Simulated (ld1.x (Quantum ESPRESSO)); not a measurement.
# Pseudopotential generation for Re: RRKJ, PBE

Aim: build the potential from the settings below, then test how well it stands in for the atom: other configurations, scattering, ghost states and the plane-wave cutoff that it needs.

Program: ld1.x (Quantum ESPRESSO) 7.5. Reference atom: PBE, scalar-relativistic, spherical and spin-unpolarised. All values are calculated.

## (1) Starting point

Typed settings, in words:

- element: rhenium (Re, Z = 75)
- type: norm-conserving RRKJ (Kleinman–Bylander form)
- frozen core: [Kr] 4d10 4f14
- valence charge: 15
- reference configuration: 5s2 5p6 5d5 6s2 6p0
- partial waves: 5p (bound): rc 1.95 bohr; 5d (bound): rc 1.35 bohr; 5s (bound): rc 1.35 bohr
- occupied shells without a wave: 6s
- local potential: the s channel
- core correction: a·sin(br)/r model core inside 1.10 bohr

An earlier all-electron run gives the scale for the radii.

All-electron outer shells of the reference configuration (PBE, scalar-relativistic, ld1.x):

```csv
shell,level (eV),outermost node (bohr),outermost maximum (bohr)
4d,-255.33,0.21,0.44
5s,-85.25,0.52,0.93
5p,-47.01,0.56,1.06
4f,-42.31,–,0.41
6s,-5.94,1.24,2.57
5d,-5.37,0.62,1.41
6p,-1.32,1.48,3.65
```

## (2) Generating the potential

Contents of Re.in:

```
 &input
   title='Re', zed=75., rel=1, dft='PBE', iswitch=3,
   config='[Xe] 4f14 5d5 6s2 6p0',
   nld=3, rlderiv=2.15, eminld=-8.0, emaxld=5.0, deld=0.04
 /
 &inputp
   pseudotype=2, tm=.false., rho0=0.02, lloc=0,
   nlcc=.true., rcore=1.10,
   file_pseudopw='Re.UPF', file_wfcaegen='ae.wfc', file_wfcncgen='nc.wfc', file_beta='beta', file_chi='chi'
 /
3
5P  2  1   6.00   0.00  1.95  1.95  0.0
5D  3  2   5.00   0.00  1.35  1.35  0.0
5S  1  0   2.00   0.00  1.35  1.35  0.0
 &test
   configts(1)='5s2 5p6 5d5 6s2 6p0'
 /
```

Started as:

```console
ld1.x < Re.in > Re.out
```

The output, Re.out (without the banner and most projector matrices):

```text
     Program LD1 v.7.5
     --------------------------- All-electron run ----------------------------

     Re
     scalar relativistic calculation

     atomic number is 75.00
     dft =PBE   lsd =0 sic =0 latt =0  beta=0.20 tr2=1.0E-14
     Exchange-correlation= PBE
                           (   1   4   3   4   0   0   0)
     mesh =1275 r(mesh) = 100.23444 a.u. xmin = -7.00 dx = 0.01250
     1 Ry =  13.60569312 eV, c = 137.03599908

     n l     nl                  e(Ry)          e(Ha)          e(eV)
     1 0     1S 1( 2.00)     -5267.4769     -2633.7385    -71667.6744
     2 0     2S 1( 2.00)      -913.2682      -456.6341    -12425.6473
     2 1     2P 1( 6.00)      -796.8984      -398.4492    -10842.3545
     3 0     3S 1( 2.00)      -211.4388      -105.7194     -2876.7719
     3 1     3P 1( 6.00)      -177.1313       -88.5657     -2409.9947
     4 0     4S 1( 2.00)       -44.1250       -22.0625      -600.3514
     4 1     4P 1( 6.00)       -32.8744       -16.4372      -447.2790
     3 2     3D 1(10.00)      -138.2712       -69.1356     -1881.2760
     5 0     5S 1( 2.00)        -6.2658        -3.1329       -85.2509
     5 1     5P 1( 6.00)        -3.4552        -1.7276       -47.0102
     4 2     4D 1(10.00)       -18.7666        -9.3833      -255.3319
     4 3     4F 1(14.00)        -3.1096        -1.5548       -42.3086
     5 2     5D 1( 5.00)        -0.3944        -0.1972        -5.3666
     6 0     6S 1( 2.00)        -0.4368        -0.2184        -5.9431
     6 1     6P 1( 0.00)        -0.0969        -0.0485        -1.3188

     final scf error:  7.4E-15 reached in  28 iterations

     Etot =  -33384.463864 Ry,  -16692.231932 Ha, -454218.770407 eV

     Ekin =   36900.500848 Ry,   18450.250424 Ha,  502056.890627 eV
     Encl =  -82648.425118 Ry,  -41324.212559 Ha,-1124489.109253 eV
     Eh   =   13024.213036 Ry,    6512.106518 Ha,  177203.445741 eV
     Exc  =    -660.752631 Ry,    -330.376315 Ha,   -8989.997522 eV

     normalization and overlap integrals

     s(1S/1S) =  1.000000  <r> =   0.0180  <r2> =    0.0004  r(max) =   0.0112
     s(2S/2S) =  1.000000  <r> =   0.0762  <r2> =    0.0069  r(max) =   0.0644
     s(2P/2P) =  1.000000  <r> =   0.0683  <r2> =    0.0057  r(max) =   0.0527
     s(3S/3S) =  1.000000  <r> =   0.1974  <r2> =    0.0446  r(max) =   0.1818
     s(3P/3P) =  1.000000  <r> =   0.1979  <r2> =    0.0454  r(max) =   0.1795
     s(4S/4S) =  1.000000  <r> =   0.4405  <r2> =    0.2190  r(max) =   0.4148
     s(4P/4P) =  1.000000  <r> =   0.4686  <r2> =    0.2497  r(max) =   0.4306
     s(3D/3D) =  1.000000  <r> =   0.1792  <r2> =    0.0376  r(max) =   0.1470
     s(5S/5S) =  1.000000  <r> =   1.0356  <r2> =    1.2047  r(max) =   0.9347
     s(5P/5P) =  1.000000  <r> =   1.2080  <r2> =    1.6546  r(max) =   1.0592
     s(4D/4D) =  1.000000  <r> =   0.5000  <r2> =    0.2895  r(max) =   0.4415
     s(4F/4F) =  1.000000  <r> =   0.5805  <r2> =    0.4193  r(max) =   0.4148
     s(5D/5D) =  1.000000  <r> =   1.9322  <r2> =    4.5493  r(max) =   1.4120
     s(6S/6S) =  1.000000  <r> =   3.0715  <r2> =   10.8016  r(max) =   2.5728
     s(6P/6P) =  1.000000  <r> =   4.7579  <r2> =   26.7682  r(max) =   3.6510

     ------------------------ End of All-electron run ------------------------

     --------------------- Generating NC pseudopotential ---------------------

      Generating local pot.: lloc=0, matching radius rcloc =   1.3500

      Computing core charge for nlcc:

       r > 1.11 : true rho core
       r < 1.11 : rho core = a sin(br)/r    a=   7.90  b=   2.44

      Integrated core pseudo-charge :   6.56

      Wfc   5P  rcut= 1.930  Estimated cut-off energy=       49.64 Ry
      This function has    0 nodes for 0 < r <    1.930

      Wfc   5D  rcut= 1.360  Estimated cut-off energy=      123.77 Ry
      This function has    0 nodes for 0 < r <    1.360

     ------------------- End of pseudopotential generation -------------------

     [... the all-electron block is printed once more ...]


     Computing logarithmic derivative in   2.14638
     Computing logarithmic derivative in   2.14638
     Computing the partial wave expansion
       no projector for channel:   0
     R is outside the sphere for l=    1 j= 0.00
     R is outside the sphere for l=    2 j= 0.00

     ---------------------- Testing the pseudopotential ----------------------

     Re
     scalar relativistic calculation

     atomic number is 75.00   valence charge is 15.00
     dft =PBE   lsd =0 sic =0 latt =0  beta=0.20 tr2=1.0E-14
     mesh =1275 r(mesh) = 100.23444 xmin = -7.00 dx = 0.01250

     n l     nl             e AE (Ry)        e PS (Ry)    De AE-PS (Ry)
     1 0     5S   1( 2.00)       -6.26583       -6.26585        0.00002
     2 1     5P   1( 6.00)       -3.45518       -3.45518       -0.00000
     3 2     5D   1( 5.00)       -0.39444       -0.39443       -0.00001
     2 0     6S   1( 2.00)       -0.43681       -0.47273        0.03592  !
     3 1     6P   1( 0.00)       -0.09693       -0.10055        0.00362

     eps = 3.5E-15  iter = 20

     Etot =  -33384.463864 Ry,  -16692.231932 Ha, -454218.770407 eV
     Etotps =  -168.080349 Ry,     -84.040174 Ha,   -2286.849647 eV

     Ekin =      47.943512 Ry,      23.971756 Ha,     652.304716 eV
     Encl =    -319.268003 Ry,    -159.634002 Ha,   -4343.862475 eV
     Ehrt =     128.131781 Ry,      64.065890 Ha,    1743.321691 eV
     Ecxc =     -27.740249 Ry,     -13.870125 Ha,    -377.425321 eV
     (Ecc =      -7.206261 Ry,      -3.603130 Ha,     -98.046172 eV)
     Epseu=       2.852610 Ry,       1.426305 Ha,      38.811742 eV

     ---------------------- End of pseudopotential test ----------------------
```

Run time: 2.5 s. Hardware: 1 thread, shared host. (Generation and the later configuration tests together.)

All-electron and pseudo partial waves u(r) = r·R(r), from the program's wave files:

```csv
r (bohr),5p AE,5p PS
0.098,0.1863,0.0226
0.195,0.1965,0.0872
0.292,-0.3892,0.1877
0.390,-0.5461,0.3157
0.488,-0.2905,0.4584
0.585,0.1079,0.6014
0.682,0.4828,0.7340
0.780,0.7689,0.8471
0.878,0.9507,0.9315
0.975,1.0407,0.9823
1.072,1.0622,1.0000
1.170,1.0347,0.9860
1.268,0.9752,0.9447
1.365,0.8983,0.8833
1.463,0.8122,0.8073
1.560,0.7253,0.7251
1.658,0.6400,0.6410
1.755,0.5609,0.5614
1.852,0.4882,0.4883
1.950,0.4221,0.4221
2.047,0.3639,0.3639
2.145,0.3120,0.3120
2.242,0.2671,0.2671
2.340,0.2278,0.2278
2.438,0.1938,0.1938
2.535,0.1649,0.1649
```

## (3) Transferability test

Contents of Re.test.in:

```
 &input
   title='Re', zed=75., rel=1, dft='PBE', iswitch=2,
   config='[Xe] 4f14 5d5 6s2 6p0'
 /
 &test
   file_pseudo='Re.UPF', nconf=8,
   configts(1)='5s2 5p6 5d5 6s2 6p0',
   configts(2)='5s2 5p6 5d5 6s1 6p0',
   configts(3)='5s2 5p6 5d5 6s0 6p0',
   configts(4)='5s2 5p6 5d4 6s0 6p0',
   configts(5)='5s2 5p6 5d3 6s0 6p0',
   configts(6)='5s2 5p6 5d6 6s0 6p0',
   configts(7)='5s2 5p6 5d5.5 6s1.5 6p0',
   configts(8)='5s2 5p5 5d5 6s2 6p0'
 /
```

Started as:

```console
ld1.x < Re.test.in > Re.test.out
```

Re.test.out, the pseudopotential blocks:

```text
     ---------------------- Testing the pseudopotential ----------------------

     Re
     scalar relativistic calculation

     atomic number is 75.00   valence charge is 15.00
     dft =PBE   lsd =0 sic =0 latt =0  beta=0.20 tr2=1.0E-14
     mesh =1275 r(mesh) = 100.23444 xmin = -7.00 dx = 0.01250

     n l     nl             e AE (Ry)        e PS (Ry)    De AE-PS (Ry)
     1 0     5S   1( 2.00)       -6.26583       -6.26585        0.00002
     2 1     5P   1( 6.00)       -3.45518       -3.45518       -0.00000
     3 2     5D   1( 5.00)       -0.39444       -0.39443       -0.00001
     2 0     6S   1( 2.00)       -0.43681       -0.47273        0.03591  !
     3 1     6P   1( 0.00)       -0.09693       -0.10055        0.00362

     eps = 5.5E-15  iter = 17

     Etot =  -33384.463864 Ry,  -16692.231932 Ha, -454218.770407 eV
     Etotps =  -168.080347 Ry,     -84.040174 Ha,   -2286.849621 eV

     Ekin =      47.943514 Ry,      23.971757 Ha,     652.304734 eV
     Encl =    -319.268002 Ry,    -159.634001 Ha,   -4343.862462 eV
     Ehrt =     128.131780 Ry,      64.065890 Ha,    1743.321684 eV
     Ecxc =     -27.740249 Ry,     -13.870125 Ha,    -377.425320 eV
     (Ecc =      -7.206261 Ry,      -3.603130 Ha,     -98.046172 eV)
     Epseu=       2.852610 Ry,       1.426305 Ha,      38.811742 eV

     ---------------------- End of pseudopotential test ----------------------

     ---------------------- Testing the pseudopotential ----------------------

     Re
     [...]
     n l     nl             e AE (Ry)        e PS (Ry)    De AE-PS (Ry)
     1 0     5S   1( 2.00)       -6.83714       -6.86993        0.03279  !
     2 1     5P   1( 6.00)       -4.02850       -4.05876        0.03026  !
     3 2     5D   1( 5.00)       -0.95120       -0.97678        0.02558  !
     2 0     6S   1( 1.00)       -0.93218       -1.00115        0.06897  !
     3 1     6P   1( 0.00)       -0.51217       -0.54211        0.02994  !

     eps = 7.5E-16  iter = 12

     Etot =  -33383.784153 Ry,  -16691.892077 Ha, -454209.522475 eV
     Etotps =  -167.348513 Ry,     -83.674257 Ha,   -2276.892515 eV
     dEtot_ae =       0.679710 Ry
     dEtot_ps =       0.731834 Ry,   Delta E=      -0.052123 Ry

     [...]
     ---------------------- End of pseudopotential test ----------------------

     ---------------------- Testing the pseudopotential ----------------------

     Re
     [...]
     n l     nl             e AE (Ry)        e PS (Ry)    De AE-PS (Ry)
     1 0     5S   1( 2.00)       -7.48724       -7.55734        0.07010  !
     2 1     5P   1( 6.00)       -4.67867       -4.74294        0.06427  !
     3 2     5D   1( 5.00)       -1.57405       -1.62838        0.05433  !
     2 0     6S   1( 0.00)       -1.47497       -1.58287        0.10790  !
     3 1     6P   1( 0.00)       -0.98431       -1.04792        0.06360  !

     eps = 7.2E-15  iter = 25

     Etot =  -33382.584513 Ry,  -16691.292256 Ha, -454193.200530 eV
     Etotps =  -166.060376 Ry,     -83.030188 Ha,   -2259.366509 eV
     dEtot_ae =       1.879351 Ry
     dEtot_ps =       2.019971 Ry,   Delta E=      -0.140620 Ry

     [...]
     ---------------------- End of pseudopotential test ----------------------

     ---------------------- Testing the pseudopotential ----------------------

     Re
     [...]
     n l     nl             e AE (Ry)        e PS (Ry)    De AE-PS (Ry)
     1 0     5S   1( 2.00)       -8.45446       -8.53228        0.07782  !
     2 1     5P   1( 6.00)       -5.62551       -5.69814        0.07264  !
     3 2     5D   1( 4.00)       -2.42984       -2.49364        0.06379  !
     2 0     6S   1( 0.00)       -2.16150       -2.29951        0.13801  !
     3 1     6P   1( 0.00)       -1.57807       -1.66402        0.08595  !

     eps = 3.9E-15  iter = 17

     Etot =  -33380.590613 Ry,  -16690.295306 Ha, -454166.072145 eV
     Etotps =  -164.006881 Ry,     -82.003440 Ha,   -2231.427293 eV
     dEtot_ae =       3.873251 Ry
     dEtot_ps =       4.073466 Ry,   Delta E=      -0.200215 Ry

     [...]
     ---------------------- End of pseudopotential test ----------------------

     ---------------------- Testing the pseudopotential ----------------------

     Re
     [...]
     n l     nl             e AE (Ry)        e PS (Ry)    De AE-PS (Ry)
     1 0     5S   1( 2.00)       -9.51990       -9.60419        0.08429  !
     2 1     5P   1( 6.00)       -6.66354       -6.74387        0.08033  !
     3 2     5D   1( 3.00)       -3.36947       -3.44094        0.07147  !
     2 0     6S   1( 0.00)       -2.90976       -3.07943        0.16966  !
     3 1     6P   1( 0.00)       -2.23755       -2.34539        0.10784  !

     eps = 4.6E-15  iter = 24

     Etot =  -33377.697909 Ry,  -16688.848954 Ha, -454126.714899 eV
     Etotps =  -161.045816 Ry,     -80.522908 Ha,   -2191.139958 eV
     dEtot_ae =       6.765955 Ry
     dEtot_ps =       7.034531 Ry,   Delta E=      -0.268575 Ry

     [...]
     ---------------------- End of pseudopotential test ----------------------

     ---------------------- Testing the pseudopotential ----------------------

     Re
     [...]
     n l     nl             e AE (Ry)        e PS (Ry)    De AE-PS (Ry)
     1 0     5S   1( 2.00)       -6.64611       -6.70432        0.05820  !
     2 1     5P   1( 6.00)       -3.85011       -3.90254        0.05242  !
     3 2     5D   1( 6.00)       -0.82340       -0.86453        0.04113  !
     2 0     6S   1( 0.00)       -0.86352       -0.94136        0.07784  !
     3 1     6P   1( 0.00)       -0.47052       -0.50977        0.03925  !

     eps = 2.9E-15  iter = 17

     Etot =  -33383.773216 Ry,  -16691.886608 Ha, -454209.373661 eV
     Etotps =  -167.297308 Ry,     -83.648654 Ha,   -2276.195833 eV
     dEtot_ae =       0.690648 Ry
     dEtot_ps =       0.783039 Ry,   Delta E=      -0.092391 Ry

     [...]
     ---------------------- End of pseudopotential test ----------------------

     ---------------------- Testing the pseudopotential ----------------------

     Re
     [...]
     n l     nl             e AE (Ry)        e PS (Ry)    De AE-PS (Ry)
     1 0     5S   1( 2.00)       -6.18319       -6.19437        0.01118  !
     2 1     5P   1( 6.00)       -3.37830       -3.38792        0.00962  !
     3 2     5D   1( 5.50)       -0.34202       -0.34829        0.00627  !
     2 0     6S   1( 1.50)       -0.41213       -0.45093        0.03880  !
     3 1     6P   1( 0.00)       -0.08704       -0.09289        0.00585  !

     eps = 5.4E-15  iter = 19

     Etot =  -33384.435778 Ry,  -16692.217889 Ha, -454218.388284 eV
     Etotps =  -168.035020 Ry,     -84.017510 Ha,   -2286.232913 eV
     dEtot_ae =       0.028086 Ry
     dEtot_ps =       0.045327 Ry,   Delta E=      -0.017242 Ry

     [...]
     ---------------------- End of pseudopotential test ----------------------

     ---------------------- Testing the pseudopotential ----------------------

     Re
     [...]
     n l     nl             e AE (Ry)        e PS (Ry)    De AE-PS (Ry)
     1 0     5S   1( 2.00)       -7.20771       -7.22788        0.02017  !
     2 1     5P   1( 5.00)       -4.35858       -4.37627        0.01769  !
     3 2     5D   1( 5.00)       -1.16822       -1.17338        0.00516  !
     2 0     6S   1( 2.00)       -1.02694       -1.09216        0.06523  !
     3 1     6P   1( 0.00)       -0.56410       -0.58539        0.02130  !

     eps = 8.1E-15  iter = 17

     Etot =  -33380.574544 Ry,  -16690.287272 Ha, -454165.853510 eV
     Etotps =  -164.177793 Ry,     -82.088897 Ha,   -2233.752675 eV
     dEtot_ae =       3.889320 Ry
     dEtot_ps =       3.902554 Ry,   Delta E=      -0.013233 Ry

     [...]
     ---------------------- End of pseudopotential test ----------------------
```

Excitation and ionisation energies from 5s2 5p6 5d5 6s2 6p0, with the error of the potential. The frozen-core shift comes from a second all-electron run, not shown, with the core orbitals held at their reference shape; it is that run's ΔE less the relaxed one.

| valence configuration | charge | ΔE all-electron (eV) | error AE − PS (meV) | frozen-core shift (meV) |
| --- | --- | --- | --- | --- |
| 5s2 5p6 5d5 6s1 6p0 | +1 | 9.248 | -709 | +3.4 |
| 5s2 5p6 5d5 6s0 6p0 | +2 | 25.570 | -1913 | +8.7 |
| 5s2 5p6 5d4 6s0 6p0 | +3 | 52.698 | -2724 | +19 |
| 5s2 5p6 5d3 6s0 6p0 | +4 | 92.056 | -3654 | +67 |
| 5s2 5p6 5d6 6s0 6p0 | +1 | 9.397 | -1257 | +12 |
| 5s2 5p6 5d5.5 6s1.5 6p0 | 0 | 0.382 | -235 | +3.1 |
| 5s2 5p5 5d5 6s2 6p0 | +1 | 52.917 | -180 | +101 |

## (4) Logarithmic derivatives

Taken from the files of the generation run. The phase is arctan(r·u′/u) with u = r·R, unwrapped, with energies in Ry. A pole is an energy at which the radial function vanishes at the test radius. The pseudo phase is shifted by a multiple of π to meet the all-electron one at the reference energy. Levels narrower than the energy grid can be missing from the poles. The last column is the largest difference on the grid between −1 and +1 Ry.

| channel | radius (bohr) | reference (Ry) | poles AE | poles PS | window around the reference with phases within 0.05 rad (Ry) | largest difference near zero (rad) |
| --- | --- | --- | --- | --- | --- | --- |
| s | 2.15 | -6.27 | -6.14 | -6.14, 4.07 | below -1.0 | 0.336 |
| p | 2.15 | -3.46 | -3.10 | -3.10 | below 0.9 | 0.045 |
| d | 2.15 | -0.39 | 0.95 | 0.95 | the whole range | 0.000 |

Phases (rad) along the scan:

```csv
E (Ry),s AE,s PS,d AE,d PS
-8.00,1.365,1.365,1.401,1.401
-7.52,1.346,1.346,1.395,1.395
-7.04,1.308,1.307,1.388,1.388
-6.56,1.106,1.105,1.381,1.381
-6.08,-1.613,-1.613,1.372,1.372
-5.60,-1.723,-1.724,1.362,1.362
-5.12,-1.759,-1.760,1.351,1.351
-4.64,-1.784,-1.785,1.337,1.337
-4.16,-1.806,-1.808,1.321,1.321
-3.68,-1.830,-1.833,1.300,1.300
-3.20,-1.858,-1.862,1.272,1.272
-2.72,-1.892,-1.898,1.234,1.233
-2.24,-1.936,-1.946,1.175,1.175
-1.76,-1.996,-2.014,1.073,1.073
-1.28,-2.085,-2.118,0.849,0.849
-0.80,-2.228,-2.296,0.166,0.165
-0.32,-2.483,-2.640,-0.937,-0.937
0.16,-2.954,-3.265,-1.349,-1.349
0.64,-3.587,-3.887,-1.509,-1.509
1.12,-4.040,-4.231,-1.597,-1.597
1.60,-4.285,-4.410,-1.658,-1.659
2.08,-4.423,-4.515,-1.710,-1.710
2.56,-4.510,-4.585,-1.759,-1.761
3.04,-4.570,-4.635,-1.815,-1.817
3.52,-4.614,-4.675,-1.883,-1.887
4.00,-4.648,-4.708,-1.980,-1.987
4.48,-4.676,-4.738,-2.135,-2.149
4.96,-4.701,-4.766,-2.424,-2.456
```

## (5) Plane-wave convergence, by spherical Bessel functions

A separate test, outside the generator: the pseudo-atom's Hamiltonian at the reference potential is diagonalised in spherical Bessel functions j_l(qr) that vanish at 20 bohr, with q² up to the cutoff.

All-electron valence levels (Ry): 5p -3.4552, 6p -0.0969, 5d -0.3944, 5s -6.2658, 6s -0.4368. The lowest levels of each channel (Ry) by cutoff; the last column sums, over occupied levels, occupation times the distance from the level at 400 Ry. A positive value at high cutoff is not a bound level.

```csv
cutoff (Ry),p #1,p #2,d #1,s #1,s #2,f #1,Σ f·Δε (mRy)
8,-2.6550,-0.0527,-0.0650,-5.6911,-0.4048,0.1113,7733.9
21,-3.4466,-0.0991,-0.3608,-5.9818,-0.4351,0.1113,863.5
40,-3.4552,-0.1000,-0.3792,-6.2350,-0.4690,0.1113,145.7
70,-3.4552,-0.1005,-0.3918,-6.2550,-0.4712,0.1113,38.3
90,-3.4552,-0.1005,-0.3942,-6.2641,-0.4724,0.1113,5.6
110,-3.4552,-0.1005,-0.3944,-6.2646,-0.4726,0.1113,3.0
160,-3.4552,-0.1005,-0.3945,-6.2658,-0.4727,0.1113,0.3
200,-3.4552,-0.1005,-0.3945,-6.2658,-0.4727,0.1113,0.1
400,-3.4552,-0.1005,-0.3945,-6.2659,-0.4727,0.1113,0.0
```

The sum stays within 10 mRy from 90 Ry and within 1 mRy from 160 Ry. The sum leaves out empty levels, which can need more. Ghost test: no level below the all-electron spectrum of its channel (p, d, s, f tested).

## (6) Summary of results

| quantity | value |
| --- | --- |
| cutoffs for 10 and 1 mRy, occupied levels | 90 Ry and 160 Ry |
| bound ghosts | none found |
| largest miss of a reference level | 489 meV (6s) |
| largest test error (AE − PS) | -3654 meV, for 5s2 5p6 5d3 6s0 6p0 |
| largest phase difference near zero energy, channels read | 0.336 rad |

In words: Already in the reference configuration the 6s level is off by 489 meV; it has no partial wave or projector of its own. The worst unpolarised test, 5s2 5p6 5d3 6s0 6p0, is off by 3654 meV on 92.1 eV; by total energies transferability rates as poor. That test lies far up in energy; among those under 40 eV, nearer to bonding, the largest error is 1913 meV. Freezing the core alone would shift it much less, so the error comes from the pseudisation. By its cutoff, 90 Ry for the looser tolerance, it is hard. The slowest occupied level is 5s: taken alone it needs 140 Ry to come within 1 mRy, against 90 Ry for 5d. No bound ghost shows below the valence levels. Near zero energy the largest phase difference among the channels read is 0.34 rad, in the s channel. These are tests on the free atom; a crystal test is still owed.
